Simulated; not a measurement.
# InW2: a trial structure relaxed, part 2 of 2

Where does InW2 go from the start given, cadmium chloride type (R-3m, No. 166)?

DFT PBE, scalar-relativistic, plane waves, PAW. The steps go on from the part before.

## Step 4: Full relaxation

Input file input.yaml:

```yaml
crystal:
  lattice:
    - [1.5468887388, 0.8930966297, 6.7748673886]
    - [-1.5468887388, 0.8930966297, 6.7748673886]
    - [0.0, -1.7861932595, 6.7748673886]
  atoms:
    - { symbol: In, position: [0.0, 0.0, 0.0] }
    - { symbol: W, position: [0.78809085, 0.78809085, 0.78809085] }
    - { symbol: W, position: [0.21190915, 0.21190915, 0.21190915] }
basis:
  ecutwfc: 420
kpoints:
  mp_grid: { grid: [18, 18, 18] }
hamiltonian:
  xc: pbe
scf:
  occupations: { method: gaussian, width: 0.1 }
output:
  forces: true
  stress: true
  eigenvalues: true
relax:
  adjacent_minimum: "off"
  f_tol: 0.01
  max_steps: 80
  cell: { stress_tol: 0.05 }
```

Started as:

```sh
> dft run input.yaml --threads 1 --pin off --max-ram 2560MiB --backend cpu --events-out ev --progress --plain --runs-dir out
```

Standard output:

```text
Warning: RAYON_NUM_THREADS=1 ignored (pool sized by the plan → 1); use --threads N
basis.fft_grid_basis auto: the FFT boxes are laid along the combinations [[1, 0, -1], [0, 1, -1], [0, 0, 1]] of the cell's own vectors, 3.094, 3.094 and 7.006 Å long. The dense box has 24×24×48 points. Along the cell's own vectors, as sized, it would have 48×48×48, 4.00 times as many. Of the 12 symmetry operations that the crystal satisfies within crystal.symmetry.tolerance (time reversal apart; of a slab, those that keep its plane) the dense box along the cell's own vectors carries 12, and the one as laid loses 8 of those. basis.fft_grid_basis: typed keeps the cell's own vectors: state it where this run's energies or levels are differenced outside the engine with another run's, or held beside a run that keeps those vectors.
Engine: dft, aarch64-unknown-linux-gnu
Pseudopotentials: kind: paw
Pseudopotential: In, paw, valence charge 13, recommended cutoff 420 eV (normal), In.paw
Pseudopotential: W, paw, valence charge 14, recommended cutoff 420 eV (normal), W.paw
Functional definition: PBE
  parameter kappa = 0.804
  parameter beta = 0.06672455060314922
  exchange = pbe_x(kappa = kappa, mu = beta*pi^2/3)
  correlation = pbe_c(beta = beta)
Crystal: 3 atoms, lattice volume = 56.158 Å³
Basis set: ecut = 420 eV, 1097 PW (Γ), FFT grids on a1−a3, a2−a3, a3, exchange–correlation on 48×48×96 points (8 copies of the dense FFT grid, shifted against one another)
Bands: 25, of which v1, the nominal top of the filled ones, is band 21 counted from 1 (20 counted from 0)
Symmetry: 12 space group operations
Space group: R-3m (ITA 166), of the structure as read, at distance tolerance 3.8e-5 Å
k-points: 580 of 5832
Non-local potential: In, projectors of the file, l = 0: 2, l = 1: 2, l = 2: 2, l = 3: 2
Non-local potential: W, projectors of the file, l = 0: 3, l = 1: 2, l = 2: 2, l = 3: 1
PAW form: soft (Blöchl's): semilocal exchange-correlation on the pseudo side does not see the compensation charge
PAW one-centre angular grid: In, 590 points (default); XC on 64 Gauss nodes
PAW one-centre angular grid: W, 590 points (default); XC on 64 Gauss nodes
Initial density: superposition of atomic densities (neutral atoms: chi_scale 0, normalization atom), corrected by the library's trained network
Initial wavefunctions: pseudopotential atomic-orbital guess
Functional: x = pbe(κ = 0.804, μ = 0.2195149727645171), c = pbe(β = 0.06672455060314922)
SCF iter   1: F=—  HF=-26365.875652 eV  |F-HF|=—  |Δ(HF+E_count)|=         —  Δρ=6.73e-3  dr2=2.29e-2  ethr=1.77e-3  ⟨swp⟩=5.5  Hψ=64690  notcnv=0
preconditioner: auto → Kerker (q_TF=auto, 2.589 Å⁻¹)  [metal: Δε(μ)=0.014 eV  Ē_g=9.853 eV  σ=0.100 eV  W_gap=0.08  n_scr=16 (ndim 8)  ℏωp=24.8 eV  f_vac=0.000  D(μ)=1.72/eV (n_scr^D=4)]
SCF iter   2: F=—  HF=-26365.872539 eV  |F-HF|=—  |Δ(HF+E_count)|=   3.11e-3  Δρ=3.85e-3  dr2=9.73e-3  ethr=5.58e-5  ⟨swp⟩=1.0  Hψ=19180  notcnv=0
SCF iter   3: F=—  HF=-26365.870653 eV  |F-HF|=—  |Δ(HF+E_count)|=   1.89e-3  Δρ=5.25e-4  dr2=5.57e-4  ethr=2.37e-5  ⟨swp⟩=2.0  Hψ=18471  notcnv=0
SCF iter   4: F=—  HF=-26365.870551 eV  |F-HF|=—  |Δ(HF+E_count)|=   1.03e-4  Δρ=1.24e-4  dr2=1.00e-5  ethr=1.36e-6  ⟨swp⟩=2.0  Hψ=18429  notcnv=0
SCF iter   5: F=—  HF=-26365.870558 eV  |F-HF|=—  |Δ(HF+E_count)|=   7.67e-6  Δρ=3.57e-5  dr2=9.25e-7  ethr=2.45e-8  ⟨swp⟩=2.0  Hψ=20929  notcnv=0
SCF iter   6: F=-26365.870558 eV  HF=-26365.870558 eV  |F-HF|=8.62e-9  |Δ(HF+E_count)|=   4.28e-8  Δρ=6.80e-6  dr2=2.51e-8  ethr=2.44e-10  ⟨swp⟩=6.9  Hψ=63687  notcnv=0
SCF 1 converged in 6 iterations: F = -26365.870558 eV  dr2 = 2.51e-8
relax step   1: F+E_penalty+E_count = -26365.87055828 eV  Δ(F+E_penalty+E_count) = +0.000e0 eV  max|allowed force component| = 1.987e-1 eV/Å  Δτ_max = 0.0000 Å  P = -0.134 GPa  Ω = 56.158 Å³  (6 SCF iters, dr2 threshold 1.00e-7 eV, accepted)
Crystal: 3 atoms, lattice volume = 56.503 Å³
Initial density: handed on by an earlier stage of this run
Initial wavefunctions: those handed on with the density
iter 1 solved again at ethr=5.21e-6 eV; its pass at ethr=3.10e-3 eV (dr2=2.14e-3 eV) is discarded
SCF iter   1: F=—  HF=-26365.871064 eV  |F-HF|=—  |Δ(HF+E_count)|=         —  Δρ=1.95e-3  dr2=2.19e-3  ethr=5.21e-6  ⟨swp⟩=2.0  Hψ=76473  notcnv=0
preconditioner: auto → Kerker (q_TF=auto, 2.586 Å⁻¹)  [metal: Δε(μ)=0.002 eV  Ē_g=9.810 eV  σ=0.100 eV  W_gap=0.01  n_scr=16 (ndim 8)  ℏωp=24.7 eV  f_vac=0.000  D(μ)=1.79/eV (n_scr^D=10)]
SCF iter   2: F=—  HF=-26365.870853 eV  |F-HF|=—  |Δ(HF+E_count)|=   2.11e-4  Δρ=1.09e-3  dr2=7.94e-4  ethr=5.21e-6  ⟨swp⟩=1.0  Hψ=14500  notcnv=0
SCF iter   3: F=—  HF=-26365.870720 eV  |F-HF|=—  |Δ(HF+E_count)|=   1.32e-4  Δρ=1.20e-4  dr2=2.37e-5  ethr=1.94e-6  ⟨swp⟩=2.0  Hψ=17633  notcnv=0
SCF iter   4: F=—  HF=-26365.870725 eV  |F-HF|=—  |Δ(HF+E_count)|=   4.19e-6  Δρ=4.53e-5  dr2=7.01e-7  ethr=5.79e-8  ⟨swp⟩=2.0  Hψ=18065  notcnv=0
iter 5 did not close the SCF: its close was put off for the readings that it lacked (scf_convergence_deferred on its scf_iter line)
SCF iter   5: F=-26365.870725 eV  HF=-26365.870725 eV  |F-HF|=1.63e-8  |Δ(HF+E_count)|=   4.43e-8  Δρ=9.46e-6  dr2=4.36e-8  ethr=1.71e-9  ⟨swp⟩=2.0  Hψ=21179  notcnv=0
SCF iter   6: F=-26365.870725 eV  HF=-26365.870725 eV  |F-HF|=1.43e-9  |Δ(HF+E_count)|=   8.62e-9  Δρ=2.61e-6  dr2=3.98e-9  ethr=1.06e-10  ⟨swp⟩=2.2  Hψ=48231  notcnv=0
SCF 2 converged in 6 iterations: F = -26365.870725 eV  dr2 = 3.98e-9
relax step   2: F+E_penalty+E_count = -26365.87072455 eV  Δ(F+E_penalty+E_count) = -1.663e-4 eV  max|allowed force component| = 1.789e-1 eV/Å  Δτ_max = 0.0152 Å  P = +0.141 GPa  Ω = 56.503 Å³  energy of the carried Pulay correction = -1.312e-4 eV  (6 SCF iters, dr2 threshold 3.00e-7 eV, accepted)
Crystal: 3 atoms, lattice volume = 56.346 Å³
iter 1 solved again at ethr=1.18e-6 eV; its pass at ethr=3.10e-3 eV (dr2=4.86e-4 eV) is discarded
SCF iter   1: F=—  HF=-26365.872057 eV  |F-HF|=—  |Δ(HF+E_count)|=         —  Δρ=9.26e-4  dr2=4.97e-4  ethr=1.18e-6  ⟨swp⟩=2.0  Hψ=75784  notcnv=0
preconditioner: auto → Kerker (q_TF=auto, 2.587 Å⁻¹)  [metal: Δε(μ)=0.009 eV  Ē_g=9.810 eV  σ=0.100 eV  W_gap=0.05  n_scr=16 (ndim 8)  ℏωp=24.7 eV  f_vac=0.000  D(μ)=1.73/eV (n_scr^D=4)]
SCF iter   2: F=—  HF=-26365.872010 eV  |F-HF|=—  |Δ(HF+E_count)|=   4.75e-5  Δρ=5.18e-4  dr2=1.80e-4  ethr=1.18e-6  ⟨swp⟩=1.0  Hψ=14500  notcnv=0
SCF iter   3: F=—  HF=-26365.871990 eV  |F-HF|=—  |Δ(HF+E_count)|=   2.01e-5  Δρ=5.69e-5  dr2=5.38e-6  ethr=4.38e-7  ⟨swp⟩=2.0  Hψ=17675  notcnv=0
iter 4 did not close the SCF: its close was put off for the readings that it lacked (scf_convergence_deferred on its scf_iter line)
SCF iter   4: F=-26365.871988 eV  HF=-26365.871988 eV  |F-HF|=2.89e-8  |Δ(HF+E_count)|=   1.40e-6  Δρ=2.11e-5  dr2=1.48e-7  ethr=1.31e-8  ⟨swp⟩=2.0  Hψ=18072  notcnv=0
iter 5 did not close the SCF: its close was put off for the readings that it lacked (scf_convergence_deferred on its scf_iter line)
SCF iter   5: F=-26365.871988 eV  HF=-26365.871988 eV  |F-HF|=3.24e-9  |Δ(HF+E_count)|=   8.12e-9  Δρ=4.27e-6  dr2=9.12e-9  ethr=3.61e-10  ⟨swp⟩=2.1  Hψ=21034  notcnv=0
SCF iter   6: F=-26365.871988 eV  HF=-26365.871988 eV  |F-HF|=3.46e-10  |Δ(HF+E_count)|=   1.80e-9  Δρ=1.18e-6  dr2=8.36e-10  ethr=2.22e-11  ⟨swp⟩=1.5  Hψ=40087  notcnv=0
the search or the solves at the SCF's close seem to have found levels that the self-consistency loop had missed (the run counts 1). By its estimate they hold under 1e-12 electrons; where the run keeps them, the occupations were computed again with them
SCF 3 converged in 6 iterations: F = -26365.871988 eV  dr2 = 8.36e-10
relax step   3: F+E_penalty+E_count = -26365.87198847 eV  Δ(F+E_penalty+E_count) = -1.264e-3 eV  max|allowed force component| = 1.679e-3 eV/Å  Δτ_max = 0.0072 Å  P = -0.024 GPa  Ω = 56.346 Å³  energy of the carried Pulay correction = -7.169e-5 eV  (6 SCF iters, dr2 threshold 3.00e-7 eV, accepted)
Initial wavefunctions: pseudopotential atomic-orbital guess (no wavefunctions were taken with the density)
iter 1 solved again at ethr=7.93e-8 eV; its pass at ethr=3.10e-3 eV (dr2=3.25e-5 eV) is discarded
SCF iter   1: F=—  HF=-26365.872051 eV  |F-HF|=—  |Δ(HF+E_count)|=         —  Δρ=8.16e-6  dr2=6.34e-9  ethr=7.93e-8  ⟨swp⟩=3.5  Hψ=99007  notcnv=0
eigensolver tolerance schedule: the retry pair's looser diagonalisation over-reported the residual by 5128.31 of it (diagonalisation noise at 0.15 of the residual, at the tolerance the schedule requests for it); recorded, not acted on — ethr = c·dr2/N_el stays at c = 1.0e-1
preconditioner: auto → Kerker (q_TF=auto, 2.587 Å⁻¹)  [metal: Δε(μ)=0.009 eV  Ē_g=9.807 eV  σ=0.100 eV  W_gap=0.05  n_scr=16 (ndim 8)  ℏωp=24.7 eV  f_vac=0.000  D(μ)=1.73/eV (n_scr^D=4)]
SCF iter   2: F=—  HF=-26365.872062 eV  |F-HF|=—  |Δ(HF+E_count)|=   1.07e-5  Δρ=4.62e-6  dr2=2.16e-9  ethr=1.55e-11  ⟨swp⟩=2.7  Hψ=29429  notcnv=0
SCF iter   3: F=—  HF=-26365.872062 eV  |F-HF|=—  |Δ(HF+E_count)|=   1.61e-9  Δρ=3.74e-7  dr2=1.05e-10  ethr=5.26e-12  ⟨swp⟩=3.0  Hψ=27496  notcnv=0
iter 4 did not close the SCF: its close was put off for the readings that it lacked (scf_convergence_deferred on its scf_iter line)
SCF iter   4: F=-26365.872062 eV  HF=-26365.872062 eV  |F-HF|=1.09e-11  |Δ(HF+E_count)|=  3.64e-12  Δρ=1.47e-7  dr2=2.13e-11  ethr=1.00e-12  ⟨swp⟩=1.0  Hψ=14500  notcnv=0
iter 5 did not close the SCF: its close was put off for the readings that it lacked (scf_convergence_deferred on its scf_iter line)
SCF iter   5: F=-26365.872062 eV  HF=-26365.872062 eV  |F-HF|=0.00e0  |Δ(HF+E_count)|=  7.28e-12  Δρ=2.64e-8  dr2=4.92e-13  ethr=1.00e-12  ⟨swp⟩=1.0  Hψ=14500  notcnv=0
iter 6 did not close the SCF: its close was put off for the readings that it lacked (scf_convergence_deferred on its scf_iter line)
SCF iter   6: F=-26365.872062 eV  HF=-26365.872062 eV  |F-HF|=3.64e-12  |Δ(HF+E_count)|=    0.00e0  Δρ=3.73e-9  dr2=5.97e-15  ethr=1.00e-12  ⟨swp⟩=1.0  Hψ=14500  notcnv=0
iter 7 did not close the SCF: its close was put off for the readings that it lacked (scf_convergence_deferred on its scf_iter line)
SCF iter   7: F=-26365.872062 eV  HF=-26365.872062 eV  |F-HF|=0.00e0  |Δ(HF+E_count)|=    0.00e0  Δρ=8.11e-10  dr2=2.66e-16  ethr=1.00e-12  ⟨swp⟩=1.0  Hψ=14500  notcnv=0
SCF iter   8: F=-26365.872062 eV  HF=-26365.872062 eV  |F-HF|=0.00e0  |Δ(HF+E_count)|=    0.00e0  Δρ=2.23e-10  dr2=5.17e-17  ethr=1.00e-12  ⟨swp⟩=2.2  Hψ=35833  notcnv=0
SCF 4 converged in 8 iterations: F = -26365.872062 eV  dr2 = 5.17e-17
relax step   4: F+E_penalty+E_count = -26365.87206163 eV  Δ(F+E_penalty+E_count) = -7.315e-5 eV  max|allowed force component| = 1.708e-3 eV/Å  Δτ_max = 0.0000 Å  P = -0.024 GPa  Ω = 56.346 Å³  stress off target by 2.89e-2 GPa  SCF on the basis re-selected at this cell (its energy is not comparable with the rows above)  (8 SCF iters)
basis re-selected at this cell: Δ(F+E_penalty+E_count) = -7.315e-5 eV, ΔP = -0.000 GPa vs the last step (what re-selecting the basis moved, of the pressure what is left beyond the Pulay correction that the steps carried, after the strain that the cell walked since its last selection, with what the two solves' SCF thresholds leave and, on support functions, any second-order correction that the steps lacked; it is no measure of the basis error at this ecutwfc). This SCF's stress stands 2.89e-2 GPa from its target on what of the cell is left free (relax.cell.stress_tol is 5.00e-2 GPa) and its largest allowed force component is 1.71e-3 eV/Å (relax.f_tol is 1.00e-2 eV/Å): within both
SCF converged after 8 iterations
Free energy (F): -26365.872062 eV
Harris-Foulkes:  -26365.872062 eV  (|F-HF|=0.00e0)
Internal energy: -26365.863422 eV  (E = F + TS)
E sigma→0 (E₀):  -26365.867742 eV
Entropy (-TS):   -0.008639 eV (-2.880 meV/atom)
Fermi energy:    17.331203 eV
--- Per-component energies (eV) ---
  E_band       = -229.284667
  E_kinetic    = 1142.009697
  E_local      = -2525.783660  (includes V_loc(G=0)·N_el)
  E_nonlocal   = 370.417261
  E_hartree    = 956.699331
  E_xc         = -748.158080
  E_vxc        = -575.705636  (∫ρ·V_xc dr)
  E_paw        = -21280.193897  (= ΣΔE_a)
  E_vpaw       = -553.620892  (= ΣTr[D̂ρ^β])
  E_aug_tail   = -0.000099  (compensation charges beyond the density's cutoff)
  E_ewald      = -4280.853976
  E_smearing   = -0.008639  (= −TS)
  E_closure    = -0.000000  (closes the sum)
  Σ components = -26365.872062   (vs F -26365.872062, Δ=0.00e0)
--- Forces (eV/Å), atoms counted from 1 ---
  atom   1  In    -0.00000000     0.00000000     0.00000000
  atom   2  W     -0.00000000    -0.00000000     0.00170795
  atom   3  W      0.00000000     0.00000000    -0.00170795
  max |Σ_I F_I| component: 1.29e-31 eV/Å
--- Stress (GPa, compression-positive) ---
       -0.021298       0.000000       0.000000
        0.000000      -0.021298       0.000000
        0.000000       0.000000      -0.028913
  P = ⅓ Tr σ = -0.0238 GPa (-0.238 kbar)
--- Band table (eV; the first three rows and the last of 580) ---
  k-point 0: bands = ["-56.4116", "-56.2091", "-21.1952", "-20.5581", "-20.5581", "-20.1802", "-20.1802", "-20.1157", "2.6697", "2.7145", "2.7145", "3.0903", "3.0903", "7.4946", "11.5908", "11.6791", "14.2291", "15.8810", "15.8810", "15.8846", "15.8846", "19.3562", "19.5621", "19.5621", "21.3469"]
  k-point 1: bands = ["-56.4095", "-56.2097", "-21.1927", "-20.5825", "-20.5643", "-20.1879", "-20.1799", "-20.1076", "2.6795", "2.7115", "2.7295", "3.0784", "3.0879", "7.5732", "11.6115", "11.8048", "14.2171", "15.7991", "15.8923", "15.9396", "15.9792", "19.1846", "19.4913", "19.5438", "21.3712"]
  k-point 2: bands = ["-56.4034", "-56.2117", "-21.1860", "-20.6471", "-20.5819", "-20.2093", "-20.1792", "-20.0895", "2.6752", "2.7348", "2.7726", "3.0446", "3.0812", "7.8074", "11.7530", "12.0807", "14.1842", "15.6068", "15.9618", "16.0861", "16.2136", "18.7345", "19.3403", "19.5194", "21.4246"]
  k-point 579: bands = ["-56.4116", "-56.2091", "-21.1942", "-20.5580", "-20.5580", "-20.1803", "-20.1803", "-20.1170", "2.6721", "2.7148", "2.7148", "3.0900", "3.0900", "8.0927", "9.4898", "12.4690", "15.8300", "15.8730", "15.8730", "15.9305", "15.9305", "19.4205", "19.4205", "19.6778", "21.3355"]
--- Relaxed structure (3 steps of the walk, 3 accepted, 1 SCFs on fresh bases) ---
  F+E_penalty+E_count = -26365.87206163 eV   max|allowed force component| = 1.708e-3 eV/Å   (the final SCF, on the basis selected at the relaxed cell)
  cell:  # Å, volume = 56.3462 Å³
    - [1.54800553813302, 0.8937414141314325, 6.787796410879849]
    - [-1.54800553813302, 0.8937414141314325, 6.787796410879849]
    - [1.0578384244200406e-34, -1.78748282831296, 6.787796410873254]
  atoms:
    - { symbol: In, position: [5.690061275957774e-20, 5.690061275957773e-20, 5.690061275798498e-20] }
    - { symbol: W, position: [0.7884858123641495, 0.7884858123641495, 0.7884858123641495] }
    - { symbol: W, position: [0.21151418763585073, 0.21151418763585073, 0.2115141876358507] }
```

Wall time 2.8 min (1 thread of Arm Neoverse V1, shared host); peak memory 0.85 GiB.

Step by step:

```
step  energy from step 1 (eV/cell)  largest force component (eV/Å)  pressure (GPa)  volume (Å³)
   1                        0.0000                          0.1987           -0.13        56.16
   2                       -0.0002                          0.1789            0.14        56.50
   3                       -0.0014                          0.0017           -0.02        56.35
   4                       -0.0015                          0.0017           -0.02        56.35
```

Step 1 is the start. Step 4 repeats the geometry before it on a plane-wave basis chosen anew for that cell, so its energy need not be comparable with the rows above.

Lengths and angles in the start's conventional setting:

|  | before | after | change |
| --- | --- | --- | --- |
| a (Å) | 3.094 | 3.096 | +0.1 % |
| b (Å) | 3.094 | 3.096 | +0.1 % |
| c (Å) | 20.325 | 20.363 | +0.2 % |
| volume (Å³/atom) | 18.72 | 18.78 | +0.3 % |
| shortest distance (Å) | 2.564 | 2.556 | -0.3 % |
| space group (0.01 Å) | R-3m | R-3m | same |

Forces and stress were held to the start's 12 operations: a distortion of lower symmetry was not tested.

## Step 5: Results

The summary covers parts 1 to 2. Changes of volume or cell count from the first structure of part 1.

Formation energies count from the elements, computed with the same settings in runs not shown here.

```
                          quantity                                                                        value
               cell (conventional)  a = 3.096 Å, b = 3.096 Å, c = 20.363 Å, α = 90.00°, β = 90.00°, γ = 120.00°
                       space group                                                               R-3m (No. 166)
                            volume                                                                18.78 Å³/atom
                   gap on the mesh                                                                 none (metal)
formation energy from the elements                                                               +0.542 eV/atom
```

**Reading.** The space group stayed R-3m, and from the first guess the volume went from 19.40 to 18.78 Å³/atom. The formation energy of +0.54 eV/atom is positive, so the elements lie lower than this structure; another structure of the compound can lie lower. Spin-orbit coupling is left out for W.
